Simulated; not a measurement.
# TlAu2: one candidate structure, part 2 of 3

Aim: relax TlAu2 from this start, cuprite type (Pn-3m, No. 224), and see where it ends.

DFT PBE, scalar-relativistic, plane waves, PAW. Earlier steps stand in the parts before.

## Step 3: Rough relaxation on the coarse mesh


Input file input.yaml:

```yaml
crystal:
  lattice:
    - [5.3006460175, 0.0, 0.0]
    - [0.0, 5.3006460175, 0.0]
    - [0.0, 0.0, 5.3006460175]
  atoms:
    - { symbol: Tl, position: [0.0, 0.0, 0.0] }
    - { symbol: Tl, position: [0.5, 0.5, 0.5] }
    - { symbol: Au, position: [0.25, 0.25, 0.25] }
    - { symbol: Au, position: [0.25, 0.75, 0.75] }
    - { symbol: Au, position: [0.75, 0.75, 0.25] }
    - { symbol: Au, position: [0.75, 0.25, 0.75] }
basis:
  ecutwfc: 420
kpoints:
  mp_grid: { grid: [4, 4, 4] }
hamiltonian:
  xc: pbe
scf:
  occupations: { method: gaussian, width: 0.1 }
  lower_state_search: "off"
output:
  forces: true
  stress: true
  eigenvalues: true
relax:
  adjacent_minimum: "off"
  f_tol: 0.04
  max_steps: 70
  cell: { stress_tol: 0.4 }
```

Command:

```sh
$ dft run input.yaml --threads 1 --pin off --max-ram 2560MiB --backend cpu --events-out ev --progress --plain --runs-dir out
```

The program printed:

```text
Warning: RAYON_NUM_THREADS=1 ignored (pool sized by the plan → 1); use --threads N
Engine: dft, aarch64-unknown-linux-gnu
Pseudopotentials: kind: paw
Pseudopotential: Tl, paw, valence charge 13, recommended cutoff 420 eV (normal), Tl.paw
Pseudopotential: Au, paw, valence charge 19, recommended cutoff 420 eV (normal), Au.paw
Functional definition: PBE
  parameter kappa = 0.804
  parameter beta = 0.06672455060314922
  exchange = pbe_x(kappa = kappa, mu = beta*pi^2/3)
  correlation = pbe_c(beta = beta)
Crystal: 6 atoms, lattice volume = 148.931 Å³
Basis set: ecut = 420 eV, 2945 PW (Γ), exchange–correlation on 72×72×72 points (8 copies of the dense FFT grid, shifted against one another)
Bands: 62, of which v1, the nominal top of the filled ones, is band 51 counted from 1 (50 counted from 0)
Symmetry: 48 space group operations
Space group: Pn-3m (ITA 224), of the structure as read, at distance tolerance 5.3e-5 Å
k-points: 10 of 64
Non-local potential: Tl, projectors of the file, l = 0: 2, l = 1: 2, l = 2: 2, l = 3: 1
Non-local potential: Au, projectors of the file, l = 0: 3, l = 1: 2, l = 2: 2, l = 3: 1
PAW form: soft (Blöchl's): semilocal exchange-correlation on the pseudo side does not see the compensation charge
PAW one-centre angular grid: Tl, 590 points (default); XC on 64 Gauss nodes
PAW one-centre angular grid: Au, 590 points (default); XC on 64 Gauss nodes
Initial density: superposition of atomic densities (neutral atoms: chi_scale 0, normalization atom), corrected by the library's trained network
Initial wavefunctions: pseudopotential atomic-orbital guess
Functional: x = pbe(κ = 0.804, μ = 0.2195149727645171), c = pbe(β = 0.06672455060314922)
SCF iter   1: F=—  HF=-75473.221141 eV  |F-HF|=—  |Δ(HF+E_count)|=         —  Δρ=5.10e-3  dr2=2.91e-2  ethr=1.77e-3  ⟨swp⟩=6.6  Hψ=2453  notcnv=0  defer=9
preconditioner: auto → LDOS  [metal: Δε(μ)=0.065 eV  Ē_g=11.528 eV  σ=0.100 eV  W_gap=0.33  n_scr=32 (ndim 8)  ℏωp=25.5 eV  f_vac=0.023  D(μ)=3.99/eV (n_scr^D=26)  β→1.0]
SCF iter   2: F=—  HF=-75473.217187 eV  |F-HF|=—  |Δ(HF+E_count)|=   3.95e-3  Δρ=3.14e-3  dr2=1.20e-2  ethr=2.85e-5  ⟨swp⟩=2.0  Hψ=1098  notcnv=0  defer=25
SCF iter   3: F=—  HF=-75473.212436 eV  |F-HF|=—  |Δ(HF+E_count)|=   4.75e-3  Δρ=3.11e-4  dr2=1.12e-4  ethr=1.18e-5  ⟨swp⟩=2.0  Hψ=898  notcnv=0  defer=25
SCF iter   4: F=—  HF=-75473.212484 eV  |F-HF|=—  |Δ(HF+E_count)|=   4.80e-5  Δρ=7.74e-5  dr2=1.32e-5  ethr=1.10e-7  ⟨swp⟩=2.0  Hψ=933  notcnv=0  defer=25
SCF iter   5: F=—  HF=-75473.212435 eV  |F-HF|=—  |Δ(HF+E_count)|=   4.93e-5  Δρ=3.78e-5  dr2=1.86e-6  ethr=1.30e-8  ⟨swp⟩=2.0  Hψ=833  notcnv=0  defer=25
SCF iter   6: F=—  HF=-75473.212435 eV  |F-HF|=—  |Δ(HF+E_count)|=   1.85e-7  Δρ=1.46e-5  dr2=3.41e-7  ethr=1.82e-9  ⟨swp⟩=2.0  Hψ=1053  notcnv=0  defer=25
SCF iter   7: F=-75473.212435 eV  HF=-75473.212435 eV  |F-HF|=1.15e-9  |Δ(HF+E_count)|=   4.33e-8  Δρ=2.63e-6  dr2=1.14e-8  ethr=9.80e-11  ⟨swp⟩=10.0  Hψ=2706  notcnv=0
SCF 1 converged in 7 iterations: F = -75473.212435 eV  dr2 = 1.14e-8
relax step   1: F+E_penalty+E_count = -75473.21243522 eV  Δ(F+E_penalty+E_count) = +0.000e0 eV  max|allowed force component| = 4.626e-18 eV/Å  Δτ_max = 0.0000 Å  P = +44.476 GPa  Ω = 148.931 Å³  (7 SCF iters, dr2 threshold 1.00e-7 eV, accepted)
Crystal: 6 atoms, lattice volume = 171.792 Å³
Basis set: ecut = 420 eV, 3407 PW (Γ), exchange–correlation on 72×72×72 points (8 copies of the dense FFT grid, shifted against one another)
Initial density: handed on by an earlier stage of this run
Initial wavefunctions: those handed on with the density
iter 1 solved again at ethr=1.87e-4 eV; its pass at ethr=3.10e-3 eV (dr2=1.91e-1 eV) is discarded
SCF iter   1: F=—  HF=-75477.834130 eV  |F-HF|=—  |Δ(HF+E_count)|=         —  Δρ=8.41e-3  dr2=1.95e-1  ethr=1.87e-4  ⟨swp⟩=2.0  Hψ=3020  notcnv=0
preconditioner: auto → LDOS  [insulator: Δε(μ)=0.507 eV  Ē_g=10.669 eV  σ=0.100 eV  W_gap=0.62  n_scr=32 (ndim 8)  ℏωp=23.7 eV  f_vac=0.055  D(μ)=4.02/eV (n_scr^D=26)  ε∞_Penn≈5.9  β→1.0]
SCF iter   2: F=—  HF=-75477.785029 eV  |F-HF|=—  |Δ(HF+E_count)|=   4.91e-2  Δρ=6.08e-3  dr2=4.70e-2  ethr=1.87e-4  ⟨swp⟩=2.0  Hψ=977  notcnv=0
SCF iter   3: F=—  HF=-75477.778763 eV  |F-HF|=—  |Δ(HF+E_count)|=   6.27e-3  Δρ=2.25e-3  dr2=1.13e-2  ethr=4.60e-5  ⟨swp⟩=2.0  Hψ=1207  notcnv=0  defer=2
SCF iter   4: F=—  HF=-75477.775989 eV  |F-HF|=—  |Δ(HF+E_count)|=   2.77e-3  Δρ=6.37e-4  dr2=1.26e-3  ethr=1.11e-5  ⟨swp⟩=2.0  Hψ=783  notcnv=0  defer=2
SCF iter   5: F=—  HF=-75477.775663 eV  |F-HF|=—  |Δ(HF+E_count)|=   3.26e-4  Δρ=1.68e-4  dr2=5.73e-5  ethr=1.24e-6  ⟨swp⟩=2.1  Hψ=934  notcnv=0  defer=2
SCF iter   6: F=—  HF=-75477.775494 eV  |F-HF|=—  |Δ(HF+E_count)|=   1.69e-4  Δρ=3.29e-5  dr2=2.38e-6  ethr=5.62e-8  ⟨swp⟩=2.1  Hψ=932  notcnv=0  defer=2
SCF iter   7: F=-75477.775494 eV  HF=-75477.775494 eV  |F-HF|=8.59e-9  |Δ(HF+E_count)|=   2.78e-8  Δρ=5.61e-6  dr2=5.30e-8  ethr=5.88e-10  ⟨swp⟩=9.7  Hψ=2856  notcnv=0
SCF 2 converged in 7 iterations: F = -75477.775494 eV  dr2 = 5.30e-8
relax step   2: F+E_penalty+E_count = -75477.77549374 eV  Δ(F+E_penalty+E_count) = -4.563e0 eV  max|allowed force component| = 4.703e-17 eV/Å  Δτ_max = 0.0000 Å  P = +21.854 GPa  Ω = 171.792 Å³  energy of the carried Pulay correction = -9.537e-3 eV  (7 SCF iters, dr2 threshold 6.00e-7 eV, accepted)
Crystal: 6 atoms, lattice volume = 196.879 Å³
Basis set: ecut = 420 eV, 3887 PW (Γ), exchange–correlation on 72×72×72 points (8 copies of the dense FFT grid, shifted against one another)
iter 1 solved again at ethr=2.03e-4 eV; its pass at ethr=3.10e-3 eV (dr2=2.07e-1 eV) is discarded
SCF iter   1: F=—  HF=-75480.129379 eV  |F-HF|=—  |Δ(HF+E_count)|=         —  Δρ=8.00e-3  dr2=2.15e-1  ethr=2.03e-4  ⟨swp⟩=2.0  Hψ=3049  notcnv=0
preconditioner: auto → LDOS  [insulator: Δε(μ)=0.116 eV  Ē_g=10.014 eV  σ=0.100 eV  W_gap=0.53  n_scr=56 (ndim 8)  ℏωp=22.1 eV  f_vac=0.140  D(μ)=4.27/eV (n_scr^D=26)  ε∞_Penn≈5.9  β→1.0]
SCF iter   2: F=—  HF=-75480.083100 eV  |F-HF|=—  |Δ(HF+E_count)|=   4.63e-2  Δρ=7.05e-3  dr2=8.42e-2  ethr=2.03e-4  ⟨swp⟩=2.0  Hψ=977  notcnv=0
SCF iter   3: F=—  HF=-75480.067581 eV  |F-HF|=—  |Δ(HF+E_count)|=   1.55e-2  Δρ=2.12e-3  dr2=1.30e-2  ethr=8.25e-5  ⟨swp⟩=2.0  Hψ=1241  notcnv=0  defer=14
SCF iter   4: F=—  HF=-75480.064432 eV  |F-HF|=—  |Δ(HF+E_count)|=   3.15e-3  Δρ=5.35e-4  dr2=1.18e-3  ethr=1.27e-5  ⟨swp⟩=2.0  Hψ=778  notcnv=0  defer=14
SCF iter   5: F=—  HF=-75480.064133 eV  |F-HF|=—  |Δ(HF+E_count)|=   2.99e-4  Δρ=1.67e-4  dr2=4.75e-5  ethr=1.16e-6  ⟨swp⟩=2.0  Hψ=929  notcnv=0  defer=14
SCF iter   6: F=—  HF=-75480.064410 eV  |F-HF|=—  |Δ(HF+E_count)|=   2.77e-4  Δρ=3.18e-5  dr2=1.59e-6  ethr=4.66e-8  ⟨swp⟩=2.0  Hψ=911  notcnv=0  defer=14
SCF iter   7: F=-75480.064410 eV  HF=-75480.064410 eV  |F-HF|=5.79e-9  |Δ(HF+E_count)|=   9.50e-7  Δρ=5.17e-6  dr2=5.17e-8  ethr=5.88e-10  ⟨swp⟩=9.8  Hψ=2725  notcnv=0
SCF 3 converged in 7 iterations: F = -75480.064410 eV  dr2 = 5.17e-8
relax step   3: F+E_penalty+E_count = -75480.06441045 eV  Δ(F+E_penalty+E_count) = -2.289e0 eV  max|allowed force component| = 1.773e-17 eV/Å  Δτ_max = 0.0000 Å  P = +8.921 GPa  Ω = 196.879 Å³  energy of the carried Pulay correction = -1.857e-2 eV  (7 SCF iters, dr2 threshold 6.00e-7 eV, accepted)
[... 12 lines left out ...]
relax step   4: F+E_penalty+E_count = -75480.81972441 eV  Δ(F+E_penalty+E_count) = -7.553e-1 eV  max|allowed force component| = 7.401e-17 eV/Å  Δτ_max = 0.0000 Å  P = +2.537 GPa  Ω = 218.860 Å³  energy of the carried Pulay correction = -2.549e-2 eV  (7 SCF iters, dr2 threshold 6.00e-7 eV, accepted)
[... 11 lines left out ...]
relax step   5: F+E_penalty+E_count = -75480.88692932 eV  Δ(F+E_penalty+E_count) = -6.720e-2 eV  max|allowed force component| = 6.284e-17 eV/Å  Δτ_max = 0.0000 Å  P = -0.875 GPa  Ω = 233.169 Å³  energy of the carried Pulay correction = -2.957e-2 eV  (6 SCF iters, dr2 threshold 6.00e-7 eV, accepted)
[... 11 lines left out ...]
relax step   6: F+E_penalty+E_count = -75480.89846120 eV  Δ(F+E_penalty+E_count) = -1.153e-2 eV  max|allowed force component| = 3.778e-17 eV/Å  Δτ_max = 0.0000 Å  P = +0.006 GPa  Ω = 229.324 Å³  energy of the carried Pulay correction = -2.851e-2 eV  (6 SCF iters, dr2 threshold 6.00e-7 eV, accepted)
[... 12 lines left out ...]
relax step   7: F+E_penalty+E_count = -75481.12937858 eV  Δ(F+E_penalty+E_count) = -2.309e-1 eV  max|allowed force component| = 3.084e-17 eV/Å  Δτ_max = 0.0000 Å  P = +1.980 GPa  Ω = 229.324 Å³  stress off target by 1.98e0 GPa  SCF on the basis re-selected at this cell (its energy is not comparable with the rows above)  (7 SCF iters)
[... 12 lines left out ...]
relax step   8: F+E_penalty+E_count = -75481.20312012 eV  Δ(F+E_penalty+E_count) = -7.374e-2 eV  max|allowed force component| = 5.551e-17 eV/Å  Δτ_max = 0.0000 Å  P = +0.881 GPa  Ω = 237.923 Å³  energy of the carried Pulay correction = -1.871e-3 eV  (6 SCF iters, dr2 threshold 6.00e-7 eV, accepted)
[... 11 lines left out ...]
relax step   9: F+E_penalty+E_count = -75481.22401309 eV  Δ(F+E_penalty+E_count) = -2.089e-2 eV  max|allowed force component| = 5.474e-17 eV/Å  Δτ_max = 0.0000 Å  P = +0.125 GPa  Ω = 245.289 Å³  energy of the carried Pulay correction = -3.498e-3 eV  (6 SCF iters, dr2 threshold 6.00e-7 eV, accepted)
iter 1 solved again at ethr=6.15e-8 eV; its pass at ethr=3.10e-3 eV (dr2=6.27e-5 eV) is discarded
SCF iter   1: F=—  HF=-75481.215930 eV  |F-HF|=—  |Δ(HF+E_count)|=         —  Δρ=2.95e-4  dr2=1.15e-5  ethr=6.15e-8  ⟨swp⟩=3.5  Hψ=4028  notcnv=0
preconditioner: auto → LDOS  [insulator: Δε(μ)=0.313 eV  Ē_g=9.126 eV  σ=0.100 eV  W_gap=0.50  n_scr=56 (ndim 8)  ℏωp=19.8 eV  f_vac=0.266  D(μ)=4.23/eV (n_scr^D=26)  ε∞_Penn≈5.7  β→1.0]
SCF iter   2: F=—  HF=-75481.227083 eV  |F-HF|=—  |Δ(HF+E_count)|=   1.12e-2  Δρ=3.04e-5  dr2=3.09e-6  ethr=1.13e-8  ⟨swp⟩=2.2  Hψ=1135  notcnv=0
SCF iter   3: F=—  HF=-75481.226951 eV  |F-HF|=—  |Δ(HF+E_count)|=   1.33e-4  Δρ=1.30e-5  dr2=2.66e-7  ethr=3.03e-9  ⟨swp⟩=2.0  Hψ=971  notcnv=0
SCF iter   4: F=—  HF=-75481.226955 eV  |F-HF|=—  |Δ(HF+E_count)|=   4.57e-6  Δρ=6.64e-6  dr2=1.56e-7  ethr=2.61e-10  ⟨swp⟩=2.0  Hψ=1131  notcnv=0
SCF iter   5: F=—  HF=-75481.226955 eV  |F-HF|=—  |Δ(HF+E_count)|=   1.59e-7  Δρ=2.69e-6  dr2=1.62e-8  ethr=1.53e-10  ⟨swp⟩=2.0  Hψ=869  notcnv=0
SCF iter   6: F=-75481.226955 eV  HF=-75481.226955 eV  |F-HF|=1.81e-8  |Δ(HF+E_count)|=   7.56e-8  Δρ=5.28e-7  dr2=2.69e-10  ethr=3.76e-12  ⟨swp⟩=5.5  Hψ=2202  notcnv=0
SCF 10 converged in 6 iterations: F = -75481.226955 eV  dr2 = 2.69e-10
relax step  10: F+E_penalty+E_count = -75481.22695541 eV  Δ(F+E_penalty+E_count) = -2.942e-3 eV  max|allowed force component| = 5.397e-17 eV/Å  Δτ_max = 0.0000 Å  P = +0.111 GPa  Ω = 245.289 Å³  stress off target by 1.11e-1 GPa  SCF on the basis re-selected at this cell (its energy is not comparable with the rows above)  (6 SCF iters)
basis re-selected at this cell: Δ(F+E_penalty+E_count) = -2.942e-3 eV, ΔP = -0.014 GPa vs the last step (what re-selecting the basis moved, of the pressure what is left beyond the Pulay correction that the steps carried, after the strain that the cell walked since its last selection, with what the two solves' SCF thresholds leave and, on support functions, any second-order correction that the steps lacked; it is no measure of the basis error at this ecutwfc). This SCF's stress stands 1.11e-1 GPa from its target on what of the cell is left free (relax.cell.stress_tol is 4.00e-1 GPa) and its largest allowed force component is 5.40e-17 eV/Å (relax.f_tol is 4.00e-2 eV/Å): within both
SCF converged after 6 iterations
Free energy (F): -75481.226955 eV
Harris-Foulkes:  -75481.226955 eV  (|F-HF|=1.81e-8)
Internal energy: -75481.205794 eV  (E = F + TS)
E sigma→0 (E₀):  -75481.216375 eV
Entropy (-TS):   -0.021162 eV (-3.527 meV/atom)
Fermi energy:    4.950935 eV
--- Per-component energies (eV) ---
  E_band       = -1988.844296
  E_kinetic    = 3096.021856
  E_local      = -15442.396876  (includes V_loc(G=0)·N_el)
  E_nonlocal   = 931.783778
  E_hartree    = 6404.630489
  E_xc         = -1365.719292
  E_vxc        = -1373.854574  (∫ρ·V_xc dr)
  E_paw        = -59164.700733  (= ΣΔE_a)
  E_vpaw       = -2009.663836  (= ΣTr[D̂ρ^β])
  E_aug_tail   = 0.005688  (compensation charges beyond the density's cutoff)
  E_ewald      = -9940.830702
  E_smearing   = -0.021162  (= −TS)
  E_closure    = -0.000000  (closes the sum)
  Σ components = -75481.226955   (vs F -75481.226955, Δ=0.00e0)
--- Forces (eV/Å), atoms counted from 1 ---
  atom   1  Tl     0.00000000    -0.00000000    -0.00000000
  atom   2  Tl    -0.00000000     0.00000000     0.00000000
  atom   3  Au    -0.00000000    -0.00000000     0.00000000
  atom   4  Au     0.00000000     0.00000000    -0.00000000
  atom   5  Au    -0.00000000    -0.00000000    -0.00000000
  atom   6  Au    -0.00000000     0.00000000     0.00000000
  max |Σ_I F_I| component: 9.25e-18 eV/Å
--- Stress (GPa, compression-positive) ---
        0.110552      -0.000000      -0.000000
       -0.000000       0.110552      -0.000000
       -0.000000      -0.000000       0.110552
  P = ⅓ Tr σ = 0.1106 GPa (1.106 kbar)
--- Band table (eV; the first three rows and the last of 10) ---
  k-point 0: bands = ["-98.6864", "-98.6864", "-98.6864", "-98.6864", "-50.4098", "-50.4092", "-50.4092", "-50.4092", "-50.0316", "-50.0316", "-50.0314", "-50.0314", "-50.0314", "-50.0313", "-50.0313", "-50.0313", "-6.2366", "-6.2366", "-6.2366", "-6.0745", "-6.0745", "-6.0745", "-6.0349", "-6.0349", "-6.0006", "-6.0006", "-2.3651", "-0.5249", "1.5962", "1.5962", "1.5962", "2.4923", "2.6099", "2.6099", "2.6794", "2.6794", "2.6794", "2.7018", "2.7018", "2.7018", "2.9547", "2.9547", "2.9928", "2.9928", "2.9928", "3.2086", "3.2086", "3.2086", "4.4743", "4.4743", "4.4743", "6.9295", "6.9295", "6.9295", "7.8501", "7.8501", "8.0428", "10.9142", "10.9142", "10.9142", "11.7906", "11.7906"]
  k-point 1: bands = ["-98.6864", "-98.6864", "-98.6864", "-98.6864", "-50.4098", "-50.4093", "-50.4092", "-50.4092", "-50.0316", "-50.0316", "-50.0314", "-50.0314", "-50.0314", "-50.0314", "-50.0313", "-50.0313", "-6.2314", "-6.2314", "-6.2153", "-6.1016", "-6.0809", "-6.0809", "-6.0299", "-6.0284", "-6.0056", "-6.0046", "-2.1735", "-0.9457", "1.7164", "1.7164", "1.9789", "2.5506", "2.5506", "2.5670", "2.6000", "2.6290", "2.6937", "2.6977", "2.6977", "2.7613", "2.9514", "2.9771", "3.0055", "3.0097", "3.0097", "3.1549", "3.1856", "3.1856", "4.2070", "4.4299", "4.4299", "5.6802", "7.0292", "7.0292", "8.1581", "8.6525", "9.4241", "10.1556", "10.4685", "10.4685", "11.9056", "12.1123"]
  k-point 2: bands = ["-98.6864", "-98.6864", "-98.6864", "-98.6864", "-50.4095", "-50.4095", "-50.4092", "-50.4092", "-50.0315", "-50.0315", "-50.0315", "-50.0315", "-50.0314", "-50.0314", "-50.0313", "-50.0313", "-6.2257", "-6.2257", "-6.1611", "-6.1611", "-6.0878", "-6.0878", "-6.0178", "-6.0178", "-6.0155", "-6.0155", "-1.6468", "-1.6468", "1.9027", "1.9027", "2.3447", "2.3447", "2.4026", "2.4026", "2.6671", "2.6671", "2.7007", "2.7007", "2.7955", "2.7955", "2.9979", "2.9979", "3.0414", "3.0414", "3.0504", "3.0504", "3.1524", "3.1524", "4.3886", "4.3886", "4.4346", "4.4346", "7.1092", "7.1092", "9.0003", "9.0003", "10.1681", "10.1681", "10.6520", "10.6520", "11.1658", "11.1658"]
  k-point 9: bands = ["-98.6864", "-98.6864", "-98.6864", "-98.6864", "-50.4099", "-50.4092", "-50.4092", "-50.4092", "-50.0316", "-50.0316", "-50.0316", "-50.0313", "-50.0313", "-50.0313", "-50.0313", "-50.0313", "-6.2349", "-6.2349", "-6.2349", "-6.0782", "-6.0782", "-6.0782", "-6.0354", "-6.0354", "-5.9956", "-5.9956", "-2.1768", "-0.6373", "1.6496", "1.6496", "1.6496", "2.6157", "2.6157", "2.6157", "2.6307", "2.6307", "2.6714", "2.6714", "2.6714", "2.9896", "2.9896", "2.9896", "3.0055", "3.0055", "3.0055", "3.1885", "3.1885", "3.6053", "3.9970", "3.9970", "3.9970", "5.5516", "5.5516", "5.5516", "9.4093", "10.3652", "10.3652", "10.3652", "12.6200", "12.6200", "12.9086", "12.9086"]
--- Relaxed structure (8 steps of the walk, 8 accepted, 2 SCFs on fresh bases) ---
  F+E_penalty+E_count = -75481.22695541 eV   max|allowed force component| = 5.397e-17 eV/Å   (the final SCF, on the basis selected at the relaxed cell)
  cell:  # Å, volume = 245.2890 Å³
    - [6.2597839224026846, 6.419766481290755e-35, 6.419766481290785e-33]
    - [1.861732279574328e-33, 6.2597839224026846, -2.8246972517679458e-33]
    - [7.19013845904568e-33, -2.4395112628904986e-33, 6.2597839224026846]
  atoms:
    - { symbol: Tl, position: [-2.5842151131789722e-34, -5.358615338122994e-35, -9.578643191218085e-35] }
    - { symbol: Tl, position: [0.5, 0.5, 0.5] }
    - { symbol: Au, position: [0.25, 0.25, 0.25] }
    - { symbol: Au, position: [0.25, 0.75, 0.75] }
    - { symbol: Au, position: [0.75, 0.75, 0.25] }
    - { symbol: Au, position: [0.75, 0.25, 0.75] }
```

Run time: 75 s. Hardware: 1 thread of Arm Neoverse V2, shared host; peak memory 0.5 GiB.

Step by step:

| step | energy from step 1 (eV/cell) | largest force component (eV/Å) | pressure (GPa) | volume (Å³) |
| --- | --- | --- | --- | --- |
| 1 | 0.0000 | 0.0000 | 44.48 | 148.93 |
| 2 | -4.5631 | 0.0000 | 21.85 | 171.79 |
| 3 | -6.8520 | 0.0000 | 8.92 | 196.88 |
| 4 | -7.6073 | 0.0000 | 2.54 | 218.86 |
| 5 | -7.6745 | 0.0000 | -0.88 | 233.17 |
| 6 | -7.6860 | 0.0000 | 0.01 | 229.32 |
| 7 | -7.9169 | 0.0000 | 1.98 | 229.32 |
| 8 | -7.9907 | 0.0000 | 0.88 | 237.92 |
| 9 | -8.0116 | 0.0000 | 0.12 | 245.29 |
| 10 | -8.0145 | 0.0000 | 0.11 | 245.29 |

Step 1 is the start. Steps 7, 10 each repeat the geometry before them on a plane-wave basis chosen anew, so the energy can jump there without any move.

|  | before | after | change |
| --- | --- | --- | --- |
| a (Å) | 5.301 | 6.260 | +18.1 % |
| b (Å) | 5.301 | 6.260 | +18.1 % |
| c (Å) | 5.301 | 6.260 | +18.1 % |
| volume (Å³/atom) | 24.82 | 40.88 | +64.7 % |
| shortest distance (Å) | 2.295 | 2.711 | +18.1 % |
| space group (0.01 Å) | Pn-3m | Pn-3m | same |

Forces and stress were held to the start's 48 operations: a distortion of lower symmetry was not tested.

## Step 4: Relaxing cell and atoms

Input file input.yaml:

```yaml
crystal:
  lattice:
    - [6.2597839224, 0.0, 0.0]
    - [0.0, 6.2597839224, 0.0]
    - [0.0, 0.0, 6.2597839224]
  atoms:
    - { symbol: Tl, position: [0.0, 0.0, 0.0] }
    - { symbol: Tl, position: [0.5, 0.5, 0.5] }
    - { symbol: Au, position: [0.25, 0.25, 0.25] }
    - { symbol: Au, position: [0.25, 0.75, 0.75] }
    - { symbol: Au, position: [0.75, 0.75, 0.25] }
    - { symbol: Au, position: [0.75, 0.25, 0.75] }
basis:
  ecutwfc: 420
kpoints:
  mp_grid: { grid: [6, 6, 6] }
hamiltonian:
  xc: pbe
scf:
  occupations: { method: gaussian, width: 0.1 }
output:
  forces: true
  stress: true
  eigenvalues: true
relax:
  adjacent_minimum: "off"
  f_tol: 0.01
  max_steps: 80
  cell: { stress_tol: 0.05 }
```

Command:

```sh
$ dft run input.yaml --threads 1 --pin off --max-ram 2560MiB --backend cpu --events-out ev --progress --plain --runs-dir out
```

The program printed, shortened:

```text
Warning: RAYON_NUM_THREADS=1 ignored (pool sized by the plan → 1); use --threads N
[...]
Pseudopotentials: kind: paw
Pseudopotential: Tl, paw, valence charge 13, recommended cutoff 420 eV (normal), Tl.paw
Pseudopotential: Au, paw, valence charge 19, recommended cutoff 420 eV (normal), Au.paw
Functional definition: PBE
[...]
Crystal: 6 atoms, lattice volume = 245.289 Å³
[...]
  cell:  # Å, volume = 245.2890 Å³
    - [6.2597839224, 0.0, 0.0]
    - [0.0, 6.2597839224, 0.0]
    - [0.0, 0.0, 6.2597839224]
  atoms:
    - { symbol: Tl, position: [0.0, 0.0, 0.0] }
    - { symbol: Tl, position: [0.5, 0.5, 0.5] }
    - { symbol: Au, position: [0.25, 0.25, 0.25] }
    - { symbol: Au, position: [0.25, 0.7499999999999999, 0.7499999999999999] }
    - { symbol: Au, position: [0.7499999999999999, 0.7499999999999999, 0.25] }
    - { symbol: Au, position: [0.7499999999999999, 0.25, 0.7499999999999999] }
```

It took 37 s on 1 thread of Arm Neoverse V2, shared host; peak memory 0.57 GiB.

Relaxation path:

```csv
step,energy from step 1 (eV/cell),largest force component (eV/Å),pressure (GPa),volume (Å³)
1,0.0000,0.0000,0.05,245.29
2,0.0000,0.0000,0.05,245.29
```

Step 1 is the start. Step 2 repeats the geometry before it on a plane-wave basis chosen anew for that cell, so its energy need not be comparable with the rows above.

|  | before | after | change |
| --- | --- | --- | --- |
| a (Å) | 6.260 | 6.260 | 0.0 % |
| b (Å) | 6.260 | 6.260 | 0.0 % |
| c (Å) | 6.260 | 6.260 | 0.0 % |
| volume (Å³/atom) | 40.88 | 40.88 | 0.0 % |
| shortest distance (Å) | 2.711 | 2.711 | 0.0 % |
| space group (0.01 Å) | Pn-3m | Pn-3m | same |

Forces and stress were held to the start's 48 operations: a distortion of lower symmetry was not tested.

(Continued in part 3 of 3.)
